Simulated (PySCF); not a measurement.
# C₇H₁₂F+: a tour of settings, part 3 of 3

PySCF 2.14.0. Atoms count from 0. The steps go on from the part before.

### 9 Results

What follows sums up all 3 parts.

| quantity | value |
| --- | --- |
| 13C shifts against TMS (B97-2/pcSseg-1, means over atoms taken as alike) | 345.0, 99.1, 59.2, 33.4, 26.7 ppm |
| 1H shifts against TMS (B97-2/pcSseg-1, means over atoms taken as alike) | 6.80, 4.31, 2.72, 2.00 ppm |
| 19F shifts against CFCl3 (B97-2/pcSseg-1) | -212.2 ppm |
| largest coupling of the table (OLYP/6-31++G**) | 1J(F,C) F0–C1, -198.4 Hz |
| lowest singlet (HSE06/MINI) | 3.30 eV (375 nm), f = 0.001 |
| brightest single state of those computed | state 3, 3.70 eV, f = 0.059 |
| range of the shielding of F0 | 384.0 to 403.2 ppm |
| range of J(F0,C1), mean over like pairs | -330.5 to -198.4 Hz |
| property runs in this session | 5, of which 0 failed and 1 gave unsound results |

**Reading.** Single values in the summary come from the first run of each kind that ended normally (B97-2/pcSseg-1; OLYP/6-31++G**; HSE06/MINI), which need not be the best level. A minimal basis gives no usable values, so read them as a test of settings alone. C2 (carbocation centre) lies farthest downfield among carbon, at 345.0 ppm; the empty p orbital gives low-energy magnetic excitations and strong deshielding. At B97-2/pcSseg-1: The widest tensor belongs to C2: span 481 ppm, with a paramagnetic part of -427 ppm. In the run at OLYP/6-31++G**, the largest coupling of the table is F0–C1, -198.4 Hz, of which the Fermi-contact term gives -222.3 Hz. Couplings across rotatable bonds belong to this one conformer; where others are populated, the observed values are averages. Across the 2 runs the shielding of F0 moves most, between 384.0 (B97-2/pcSseg-1) and 403.2 ppm (mPW1PW91/pcseg-1 in water). The coupling F0–C1, as a mean over pairs of its kind, runs from -330.5 Hz (mPW1PW91/def2-SVPD) to -198.4 Hz (OLYP/6-31++G**). Couplings from bases without tight functions are rough.

Wall times with 20 atoms in the input: TDDFT HSE06/MINI, 9.8 s; mPW1PW91/pcseg-1 NMR shielding, 26 s; B97-2/pcSseg-1 NMR shielding, 26 s; OLYP/6-31++G** indirect spin-spin coupling, 45 s; mPW1PW91/def2-SVPD indirect spin-spin coupling, 63 s. They ran on one thread of Arm Neoverse V2. This isn't a like-for-like benchmark. The hosts were shared with other jobs, which can slow a run.
